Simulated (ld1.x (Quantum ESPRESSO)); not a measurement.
# An ultrasoft potential for Tb, from input to tests

Aim: build the potential from the settings below, then test how well it stands in for the atom: other configurations, scattering, ghost states and the plane-wave cutoff that it needs.

Program: ld1.x (Quantum ESPRESSO) 7.5. Reference atom: PBE, scalar-relativistic, spherical and spin-unpolarised. All values are calculated.

### 1 Starting point

The settings as typed:

```
element                 : terbium (Tb, Z = 65)
type                    : ultrasoft
frozen core             : [Kr]
valence charge          : 29
reference configuration : 4d10 4f9 5s2 5p6 5d0 6s2 6p0
partial waves           : 5s (bound): rcut 1.75, rcutus 2.05 bohr; 6s (bound): rcut 1.75, rcutus 2.05 bohr; 5p (bound): rcut 2.95, rcutus 3.25 bohr; 6p (bound, empty): rcut 2.95, rcutus 3.25 bohr; 4d (bound): rcut 0.90, rcutus 1.15 bohr; 5d (bound, empty): rcut 0.90, rcutus 1.15 bohr; 4f (bound): rcut 0.80, rcutus 1.00 bohr; 4f channel at 0.4 Ry: rcut 0.80, rcutus 1.00 bohr
local potential         : all-electron potential smoothed inside 2.30 bohr (lloc = -2)
core correction         : a·sin(br)/r model core inside 0.95 bohr
augmentation charge     : PSQ, inside the norm-conserving radii
```

The outer shells as boxes (Hund's rule for the drawing; the calculation is spin-unpolarised):

```
[Kr] core
4d [↑↓][↑↓][↑↓][↑↓][↑↓]
4f [↑↓][↑↓][↑ ][↑ ][↑ ][↑ ][↑ ]
5s [↑↓]
5p [↑↓][↑↓][↑↓]
5d [  ][  ][  ][  ][  ]
6s [↑↓]
6p [  ][  ][  ]
```

An earlier all-electron run gives the scale for the radii.

All-electron outer shells of the reference configuration (PBE, scalar-relativistic, ld1.x):

```
shell  level (eV)  outermost node (bohr)  outermost maximum (bohr)
   4s     -377.63                   0.28                      0.50
   4p     -280.37                   0.28                      0.53
   4d     -146.92                   0.26                      0.55
   5s      -47.48                   0.64                      1.18
   5p      -24.83                   0.69                      1.35
   6s       -3.70                   1.60                      3.54
   4f       -3.03                      –                      0.56
   5d       -1.30                   0.78                      2.12
   6p       -1.17                   1.96                      4.83
```

### 2 Generation

Input file Tb.in:

```
 &input
   title='Tb', zed=65., rel=1, dft='PBE', iswitch=3,
   config='[Xe] 4f9 5d0 6s2 6p0',
   nld=4, rlderiv=3.55, eminld=-13.0, emaxld=5.0, deld=0.04
 /
 &inputp
   pseudotype=3, tm=.true., lloc=-2, rcloc=2.30,
   nlcc=.true., rcore=0.95,
   which_augfun='PSQ', rmatch_augfun_nc=.true.,
   file_pseudopw='Tb.UPF', file_wfcaegen='ae.wfc', file_wfcncgen='nc.wfc', file_beta='beta', file_chi='chi', file_wfcusgen='us.wfc'
 /
8
5S  1  0   2.00   0.00  1.75  2.05  0.0
6S  2  0   2.00   0.00  1.75  2.05  0.0
5P  2  1   6.00   0.00  2.95  3.25  0.0
6P  3  1   0.00   0.00  2.95  3.25  0.0
4D  3  2  10.00   0.00  0.90  1.15  0.0
5D  4  2   0.00   0.00  0.90  1.15  0.0
4F  4  3   9.00   0.00  0.80  1.00  0.0
4F  4  3   0.00   0.40  0.80  1.00  0.0
 &test
   configts(1)='4d10 4f9 5s2 5p6 5d0 6s2 6p0'
 /
```

Run with:

```bash
$ ld1.x < Tb.in > Tb.out
```

What the program wrote to Tb.out (without the banner and most projector matrices):

```text
     Program LD1 v.7.5
     --------------------------- All-electron run ----------------------------

     Tb
     scalar relativistic calculation

     atomic number is 65.00
     dft =PBE   lsd =0 sic =0 latt =0  beta=0.20 tr2=1.0E-14
     Exchange-correlation= PBE
                           (   1   4   3   4   0   0   0)
     mesh =1263 r(mesh) =  99.54529 a.u. xmin = -7.00 dx = 0.01250
     1 Ry =  13.60569312 eV, c = 137.03599908

     n l     nl                  e(Ry)          e(Ha)          e(eV)
     1 0     1S 1( 2.00)     -3811.8057     -1905.9029    -51862.2592
     2 0     2S 1( 2.00)      -631.8709      -315.9354     -8597.0414
     2 1     2P 1( 6.00)      -561.4285      -280.7143     -7638.6239
     3 0     3S 1( 2.00)      -140.1452       -70.0726     -1906.7726
     3 1     3P 1( 6.00)      -118.4253       -59.2126     -1611.2582
     4 0     4S 1( 2.00)       -27.7556       -13.8778      -377.6348
     4 1     4P 1( 6.00)       -20.6065       -10.3033      -280.3658
     3 2     3D 1(10.00)       -90.1443       -45.0722     -1226.4764
     5 0     5S 1( 2.00)        -3.4900        -1.7450       -47.4834
     5 1     5P 1( 6.00)        -1.8249        -0.9125       -24.8292
     4 2     4D 1(10.00)       -10.7983        -5.3992      -146.9188
     4 3     4F 1( 9.00)        -0.2226        -0.1113        -3.0293
     5 2     5D 1( 0.00)        -0.0956        -0.0478        -1.3001
     6 0     6S 1( 2.00)        -0.2723        -0.1361        -3.7045
     6 1     6P 1( 0.00)        -0.0861        -0.0431        -1.1719

     final scf error:  9.3E-15 reached in  29 iterations

     Etot =  -23417.890058 Ry,  -11708.945029 Ha, -318616.625721 eV

     Ekin =   25206.987023 Ry,   12603.493512 Ha,  342958.529995 eV
     Encl =  -57232.422066 Ry,  -28616.211033 Ha, -778686.771319 eV
     Eh   =    9119.289929 Ry,    4559.644965 Ha,  124074.260275 eV
     Exc  =    -511.744945 Ry,    -255.872472 Ha,   -6962.644673 eV

     normalization and overlap integrals

     s(1S/1S) =  1.000000  <r> =   0.0215  <r2> =    0.0006  r(max) =   0.0136
     s(2S/2S) =  1.000000  <r> =   0.0915  <r2> =    0.0099  r(max) =   0.0772
     s(2P/2P) =  1.000000  <r> =   0.0809  <r2> =    0.0080  r(max) =   0.0632
     s(3S/3S) =  1.000000  <r> =   0.2393  <r2> =    0.0655  r(max) =   0.2205
     s(3P/3P) =  1.000000  <r> =   0.2381  <r2> =    0.0657  r(max) =   0.2150
     s(4S/4S) =  1.000000  <r> =   0.5414  <r2> =    0.3309  r(max) =   0.5031
     s(4P/4P) =  1.000000  <r> =   0.5736  <r2> =    0.3743  r(max) =   0.5289
     s(3D/3D) =  1.000000  <r> =   0.2165  <r2> =    0.0551  r(max) =   0.1761
     s(5S/5S) =  1.000000  <r> =   1.3267  <r2> =    1.9829  r(max) =   1.1772
     s(5P/5P) =  1.000000  <r> =   1.5733  <r2> =    2.8232  r(max) =   1.3507
     s(4D/4D) =  1.000000  <r> =   0.6238  <r2> =    0.4517  r(max) =   0.5491
     s(4F/4F) =  1.000000  <r> =   0.9101  <r2> =    1.1651  r(max) =   0.5561
     s(5D/5D) =  1.000000  <r> =   3.4626  <r2> =   15.4701  r(max) =   2.1183
     s(6S/6S) =  1.000000  <r> =   4.1636  <r2> =   19.7612  r(max) =   3.5364
     s(6P/6P) =  1.000000  <r> =   5.9742  <r2> =   41.2636  r(max) =   4.8337

     ------------------------ End of All-electron run ------------------------

     --------------------- Generating US pseudopotential ---------------------

      Generating local potential from pseudized AE potential:
      Matching radius rcloc =   2.3000
      Enforcing V''(0)=0 (lloc=-2)

      Local pseudo, rcloc= 2.283 Estimated cut-off energy=     6.22 Ry

      Computing core charge for nlcc:

       r > 0.95 : true rho core
       r < 0.95 : rho core = a sin(br)/r    a=   7.01  b=   2.93

      Integrated core pseudo-charge :   2.73
      Wfc-us  5S rcutus= 2.066  Estimated cut-off energy=    12.79 Ry
      Wfc-us  6S rcutus= 2.066  Estimated cut-off energy=    25.52 Ry
      Wfc-us  5P rcutus= 3.240  Estimated cut-off energy=     8.46 Ry
      Wfc-us  6P rcutus= 3.240  Estimated cut-off energy=    15.88 Ry
      Wfc-us  4D rcutus= 1.163  Estimated cut-off energy=    91.97 Ry
      Wfc-us  5D rcutus= 1.163  Estimated cut-off energy=    74.47 Ry
      Wfc-us  4F rcutus= 1.001  Estimated cut-off energy=   156.54 Ry
      Wfc-us  4F rcutus= 1.001  Estimated cut-off energy=   160.15 Ry

     Q pseudized with Bessel functions
     Expected ecutrho=     885.0975 due to l1=  3   l2=  3

     ------------------- End of pseudopotential generation -------------------

     [... the all-electron block is printed once more ...]


     Computing logarithmic derivative in   3.55865

       Warning: n=3, l=2 expected 0 nodes, found 1
       Setting wfc to zero for this iteration
       (This warning will only be printed once per wavefunction)

     Computing logarithmic derivative in   3.55865
     Computing the partial wave expansion
     R is outside the sphere for l=    0 j= 0.00
     R is outside the sphere for l=    0 j= 0.00
     R is outside the sphere for l=    1 j= 0.00
     R is outside the sphere for l=    1 j= 0.00
     R is outside the sphere for l=    2 j= 0.00
     R is outside the sphere for l=    2 j= 0.00
     R is outside the sphere for l=    3 j= 0.00
     R is outside the sphere for l=    3 j= 0.00

     ---------------------- Testing the pseudopotential ----------------------

     Tb
     scalar relativistic calculation

     atomic number is 65.00   valence charge is 29.00
     dft =PBE   lsd =0 sic =0 latt =0  beta=0.20 tr2=1.0E-14
     mesh =1263 r(mesh) =  99.54529 xmin = -7.00 dx = 0.01250

     n l     nl             e AE (Ry)        e PS (Ry)    De AE-PS (Ry)
     3 2     4D   1(10.00)      -10.79833      -10.79831       -0.00002
     4 3     4F   1( 9.00)       -0.22265       -0.22263       -0.00002
     1 0     5S   1( 2.00)       -3.48997       -3.48993       -0.00004
     2 1     5P   1( 6.00)       -1.82491       -1.82488       -0.00003
     4 2     5D   1( 0.00)       -0.09556       -0.09555       -0.00001
     2 0     6S   1( 2.00)       -0.27228       -0.27227       -0.00001
     3 1     6P   1( 0.00)       -0.08613       -0.08613       -0.00000

     eps = 6.6E-15  iter = 10

     Etot =  -23417.890058 Ry,  -11708.945029 Ha, -318616.625721 eV
     Etotps =  -867.076211 Ry,    -433.538106 Ha,  -11797.172845 eV

     Ekin =     215.757172 Ry,     107.878586 Ha,    2935.525865 eV
     Encl =   -1522.385797 Ry,    -761.192899 Ha,  -20713.113975 eV
     Ehrt =     750.322689 Ry,     375.161345 Ha,   10208.660251 eV
     Ecxc =     -70.235821 Ry,     -35.117910 Ha,    -955.607026 eV
     (Ecc =      -4.067369 Ry,      -2.033685 Ha,     -55.339380 eV)
     Epseu=    -240.534453 Ry,    -120.267227 Ha,   -3272.637959 eV

     ---------------------- End of pseudopotential test ----------------------
```

Wall time 2.1 s (1 thread of Neoverse-V1, shared host). This counts the later configuration tests of the new file too.

Partial waves on a coarse radial grid (AE all-electron, PS pseudo):

| r (bohr) | 6p AE | 6p PS |
| --- | --- | --- |
| 0.163 | 0.0659 | 0.0276 |
| 0.325 | -0.0493 | 0.1053 |
| 0.488 | -0.0949 | 0.2207 |
| 0.650 | -0.0166 | 0.3533 |
| 0.813 | 0.0803 | 0.4828 |
| 0.975 | 0.1462 | 0.5867 |
| 1.138 | 0.1740 | 0.6497 |
| 1.300 | 0.1698 | 0.6619 |
| 1.463 | 0.1430 | 0.6220 |
| 1.625 | 0.1023 | 0.5373 |
| 1.788 | 0.0536 | 0.4191 |
| 1.950 | 0.0021 | 0.2847 |
| 2.113 | -0.0499 | 0.1481 |
| 2.275 | -0.1000 | 0.0240 |
| 2.438 | -0.1474 | -0.0806 |
| 2.600 | -0.1912 | -0.1616 |
| 2.763 | -0.2316 | -0.2220 |
| 2.925 | -0.2679 | -0.2661 |
| 3.088 | -0.3007 | -0.3007 |
| 3.250 | -0.3298 | -0.3298 |
| 3.413 | -0.3554 | -0.3554 |
| 3.575 | -0.3775 | -0.3775 |
| 3.738 | -0.3964 | -0.3964 |
| 3.900 | -0.4121 | -0.4121 |
| 4.063 | -0.4247 | -0.4247 |
| 4.225 | -0.4345 | -0.4345 |

### 3 Transferability test

Input file Tb.test.in:

```
 &input
   title='Tb', zed=65., rel=1, dft='PBE', iswitch=2,
   config='[Xe] 4f9 5d0 6s2 6p0'
 /
 &test
   file_pseudo='Tb.UPF', nconf=8,
   configts(1)='4d10 4f9 5s2 5p6 5d0 6s2 6p0',
   configts(2)='4d10 4f9 5s2 5p6 5d0 6s1 6p0',
   configts(3)='4d10 4f9 5s2 5p6 5d0 6s0 6p0',
   configts(4)='4d10 4f8 5s2 5p6 5d0 6s0 6p0',
   configts(5)='4d10 4f9 5s2 5p6 5d0 6s0 6p2',
   configts(6)='4d10 4f10 5s2 5p6 5d0 6s0 6p0',
   configts(7)='4d10 4f9 5s2 5p6 5d1 6s0 6p0',
   configts(8)='4d10 4f9 5s2 5p5 5d0 6s2 6p0'
 /
```

Run with:

```bash
$ ld1.x < Tb.test.in > Tb.test.out
```

Tb.test.out, the pseudopotential blocks, each with the warnings that came before it:

```text
     Warning: n=3, l=2 expected 0 nodes, found 1
     ---------------------- Testing the pseudopotential ----------------------

     Tb
     scalar relativistic calculation

     atomic number is 65.00   valence charge is 29.00
     dft =PBE   lsd =0 sic =0 latt =0  beta=0.20 tr2=1.0E-14
     mesh =1263 r(mesh) =  99.54529 xmin = -7.00 dx = 0.01250

     n l     nl             e AE (Ry)        e PS (Ry)    De AE-PS (Ry)
     3 2     4D   1(10.00)      -10.79833      -10.79831       -0.00002
     4 3     4F   1( 9.00)       -0.22265       -0.22263       -0.00002
     1 0     5S   1( 2.00)       -3.48997       -3.48993       -0.00004
     2 1     5P   1( 6.00)       -1.82491       -1.82488       -0.00003
     4 2     5D   1( 0.00)       -0.09556       -0.09555       -0.00001
     2 0     6S   1( 2.00)       -0.27228       -0.27227       -0.00001
     3 1     6P   1( 0.00)       -0.08613       -0.08613       -0.00000

     eps = 6.7E-15  iter = 10

     Etot =  -23417.890058 Ry,  -11708.945029 Ha, -318616.625721 eV
     Etotps =  -867.076211 Ry,    -433.538106 Ha,  -11797.172846 eV

     Ekin =     215.757171 Ry,     107.878586 Ha,    2935.525864 eV
     Encl =   -1522.385797 Ry,    -761.192899 Ha,  -20713.113975 eV
     Ehrt =     750.322689 Ry,     375.161345 Ha,   10208.660251 eV
     Ecxc =     -70.235821 Ry,     -35.117910 Ha,    -955.607026 eV
     (Ecc =      -4.067369 Ry,      -2.033685 Ha,     -55.339380 eV)
     Epseu=    -240.534453 Ry,    -120.267227 Ha,   -3272.637959 eV

     ---------------------- End of pseudopotential test ----------------------

     ---------------------- Testing the pseudopotential ----------------------

     Tb
     scalar relativistic calculation

     atomic number is 65.00   valence charge is 29.00
     dft =PBE   lsd =0 sic =0 latt =0  beta=0.20 tr2=1.0E-14
     mesh =1263 r(mesh) =  99.54529 xmin = -7.00 dx = 0.01250

     n l     nl             e AE (Ry)        e PS (Ry)    De AE-PS (Ry)
     3 2     4D   1(10.00)      -11.26428      -11.25968       -0.00460
     4 3     4F   1( 9.00)       -0.68946       -0.68691       -0.00254
     1 0     5S   1( 2.00)       -3.96157       -3.96198        0.00041
     2 1     5P   1( 6.00)       -2.29533       -2.29424       -0.00108
     4 2     5D   1( 0.00)       -0.51132       -0.51092       -0.00041
     2 0     6S   1( 1.00)       -0.64230       -0.64254        0.00024
     3 1     6P   1( 0.00)       -0.39677       -0.39955        0.00278

     eps = 3.0E-15  iter = 10

     Etot =  -23417.437082 Ry,  -11708.718541 Ha, -318610.462666 eV
     Etotps =  -866.622980 Ry,    -433.311490 Ha,  -11791.006324 eV
     dEtot_ae =       0.452976 Ry
     dEtot_ps =       0.453231 Ry,   Delta E=      -0.000255 Ry

     Ekin =     215.498368 Ry,     107.749184 Ha,    2932.004661 eV
     Encl =   -1508.847678 Ry,    -754.423839 Ha,  -20528.918479 eV
     Ehrt =     737.133982 Ry,     368.566991 Ha,   10029.218744 eV
     Ecxc =     -69.965227 Ry,     -34.982613 Ha,    -951.925402 eV
     (Ecc =      -4.067369 Ry,      -2.033685 Ha,     -55.339380 eV)
     Epseu=    -240.442425 Ry,    -120.221213 Ha,   -3271.385848 eV

     ---------------------- End of pseudopotential test ----------------------

     ---------------------- Testing the pseudopotential ----------------------

     Tb
     scalar relativistic calculation

     atomic number is 65.00   valence charge is 29.00
     dft =PBE   lsd =0 sic =0 latt =0  beta=0.20 tr2=1.0E-14
     mesh =1263 r(mesh) =  99.54529 xmin = -7.00 dx = 0.01250

     n l     nl             e AE (Ry)        e PS (Ry)    De AE-PS (Ry)
     3 2     4D   1(10.00)      -11.81102      -11.79875       -0.01227  !
     4 3     4F   1( 9.00)       -1.23653       -1.23074       -0.00579  !
     1 0     5S   1( 2.00)       -4.51437       -4.51813        0.00376
     2 1     5P   1( 6.00)       -2.84375       -2.84319       -0.00056
     4 2     5D   1( 0.00)       -0.99868       -0.99838       -0.00031
     2 0     6S   1( 0.00)       -1.05344       -1.05523        0.00179
     3 1     6P   1( 0.00)       -0.73916       -0.75413        0.01497  !

     eps = 9.6E-15  iter = 12

     Etot =  -23416.590081 Ry,  -11708.295041 Ha, -318598.938634 eV
     Etotps =  -865.774889 Ry,    -432.887444 Ha,  -11779.467452 eV
     dEtot_ae =       1.299977 Ry
     dEtot_ps =       1.301322 Ry,   Delta E=      -0.001346 Ry

     Ekin =     214.824306 Ry,     107.412153 Ha,    2922.833587 eV
     Encl =   -1492.944453 Ry,    -746.472227 Ha,  -20312.544081 eV
     Ehrt =     722.160509 Ry,     361.080254 Ha,    9825.494271 eV
     Ecxc =     -69.688678 Ry,     -34.844339 Ha,    -948.162763 eV
     (Ecc =      -4.067369 Ry,      -2.033685 Ha,     -55.339380 eV)
     Epseu=    -240.126573 Ry,    -120.063287 Ha,   -3267.088466 eV

     ---------------------- End of pseudopotential test ----------------------
```

5 tests gave no usable energy difference (4d10 4f8 5s2 5p6 5d0 6s0 6p0; 4d10 4f9 5s2 5p6 5d0 6s0 6p2; 4d10 4f10 5s2 5p6 5d0 6s0 6p0; 4d10 4f9 5s2 5p6 5d1 6s0 6p0; others); the test run stopped with "negative rho".

Excitation and ionisation energies from 4d10 4f9 5s2 5p6 5d0 6s2 6p0, with the error of the potential.

```tsv
valence configuration	charge	ΔE all-electron (eV)	error AE − PS (meV)
4d10 4f9 5s2 5p6 5d0 6s1 6p0	+1	6.163	-3.5
4d10 4f9 5s2 5p6 5d0 6s0 6p0	+2	17.687	-18
```

### 4 Logarithmic derivatives

Taken from the files of the generation run. The phase is arctan(r·u′/u) with u = r·R, unwrapped, with energies in Ry. A pole is an energy at which the radial function vanishes at the test radius. The pseudo phase is shifted by a multiple of π to meet the all-electron one at the reference energy. Levels narrower than the energy grid can be missing from the poles. The last column is the largest difference on the grid between −1 and +1 Ry.

| channel | radius (bohr) | reference (Ry) | poles AE | poles PS | window around the reference with phases within 0.05 rad (Ry) | largest difference near zero (rad) |
| --- | --- | --- | --- | --- | --- | --- |
| s | 3.56 | -0.27 | -3.50, 1.02 | -3.50, 1.01 | below 3.0 | 0.000 |
| p | 3.56 | -0.09 | -1.79, 1.95 | -1.79, 1.36 | below 0.3 | 0.088 |
| d | 3.56 | -0.10 | 0.31, 3.69 | 0.31, 3.86 | below 1.4 | 0.005 |
| f | 3.56 | -0.22 | -0.22, 2.41 | -0.22, 2.41 | below 3.8 | 0.000 |

Phases (rad) along the scan:

| E (Ry) | p AE | p PS | f AE | f PS |
| --- | --- | --- | --- | --- |
| -13.00 | 1.492 | 1.491 | 1.494 | 1.494 |
| -12.04 | 1.488 | 1.488 | 1.491 | 1.491 |
| -11.08 | 1.485 | 1.484 | 1.488 | 1.488 |
| -10.12 | 1.481 | 1.480 | 1.484 | 1.484 |
| -9.16 | 1.476 | 1.475 | 1.480 | 1.480 |
| -8.20 | 1.470 | 1.469 | 1.475 | 1.475 |
| -7.24 | 1.463 | 1.462 | 1.470 | 1.470 |
| -6.28 | 1.455 | 1.454 | 1.463 | 1.463 |
| -5.32 | 1.444 | 1.442 | 1.454 | 1.454 |
| -4.36 | 1.429 | 1.427 | 1.443 | 1.443 |
| -3.40 | 1.406 | 1.403 | 1.429 | 1.429 |
| -2.44 | 1.361 | 1.357 | 1.407 | 1.407 |
| -1.48 | -1.776 | -1.779 | 1.372 | 1.372 |
| -0.52 | -1.969 | -1.972 | 1.293 | 1.293 |
| 0.44 | -3.679 | -3.765 | -2.041 | -2.041 |
| 1.40 | -4.614 | -4.724 | -4.160 | -4.160 |
| 2.36 | -4.765 | -5.257 | -4.702 | -4.701 |
| 3.32 | -4.915 | -7.513 | -4.914 | -4.906 |
| 4.28 | -6.087 | -7.732 | -7.049 | -6.856 |

### 5 Plane-wave convergence, by spherical Bessel functions

A separate test, outside the generator: the pseudo-atom's Hamiltonian at the reference potential is diagonalised in spherical Bessel functions j_l(qr) that vanish at 20 bohr, with q² up to the cutoff.

All-electron valence levels (Ry): 5s -3.4900, 6s -0.2723, 5p -1.8249, 6p -0.0861, 4d -10.7983, 5d -0.0956, 4f -0.2226. The lowest levels of each channel (Ry) by cutoff; the last column sums, over occupied levels, occupation times the distance from the level at 400 Ry. A positive value at high cutoff is not a bound level.

| cutoff (Ry) | s #1 | s #2 | p #1 | p #2 | d #1 | d #2 | f #1 | Σ f·Δε (mRy) |
| --- | --- | --- | --- | --- | --- | --- | --- | --- |
| 8 | -3.4669 | -0.2596 | -1.8246 | -0.0604 | -0.0892 | 0.0519 | 0.0939 | 110014.1 |
| 18 | -3.4897 | -0.2716 | -1.8249 | -0.0858 | -1.1347 | 0.0203 | 0.0939 | 99487.8 |
| 35 | -3.4899 | -0.2723 | -1.8249 | -0.0861 | -8.5942 | -0.0738 | 0.0939 | 24891.3 |
| 55 | -3.4900 | -0.2723 | -1.8249 | -0.0861 | -10.6185 | -0.0947 | 0.0938 | 4648.1 |
| 90 | -3.4900 | -0.2723 | -1.8249 | -0.0861 | -10.7955 | -0.0955 | 0.0088 | 2112.2 |
| 140 | -3.4900 | -0.2723 | -1.8249 | -0.0861 | -10.7981 | -0.0955 | -0.2197 | 30.6 |
| 200 | -3.4900 | -0.2723 | -1.8249 | -0.0861 | -10.7983 | -0.0956 | -0.2220 | 7.6 |
| 230 | -3.4900 | -0.2723 | -1.8249 | -0.0861 | -10.7983 | -0.0956 | -0.2225 | 2.7 |
| 300 | -3.4900 | -0.2723 | -1.8249 | -0.0861 | -10.7984 | -0.0956 | -0.2226 | 0.9 |
| 400 | -3.4900 | -0.2723 | -1.8249 | -0.0861 | -10.7984 | -0.0956 | -0.2227 | 0.0 |

The sum stays within 10 mRy from 200 Ry and within 1 mRy from 300 Ry. The sum leaves out empty levels, which can need more. Ghost test: no level below the all-electron spectrum of its channel (s, p, d, f tested).

### 6 What came out

| quantity | value |
| --- | --- |
| cutoffs for 10 and 1 mRy, occupied levels | 200 Ry and 300 Ry |
| bound ghosts | none found |
| largest test error (AE − PS) | -18 meV, for 4d10 4f9 5s2 5p6 5d0 6s0 6p0 (5 tests unsolved) |
| largest phase difference near zero energy, channels read | 0.088 rad |
| lowest eigenvalue of the overlap (Bessel basis) | 0.100 (s) |
| density cutoff estimated by the generator | 885 Ry |

What this shows: The worst unpolarised test, 4d10 4f9 5s2 5p6 5d0 6s0 6p0, is off by 18 meV on 17.7 eV; by total energies transferability rates as good where solved. The test run broke off, so later configurations gave nothing; the verdict rests on few tests. By its cutoff, 200 Ry for the looser tolerance, it is very hard. The slowest occupied level is 4f: taken alone it needs 200 Ry to come within 1 mRy, against 140 Ry for 4d. It is free of bound ghosts as far as tested. Near zero energy the largest phase difference among the channels read is 0.09 rad, in the p channel. In the p channel the atom's pole at 1.95 Ry sits lower, at 1.36 Ry, in the pseudo curve. These are tests on the free atom; a crystal test is still owed.
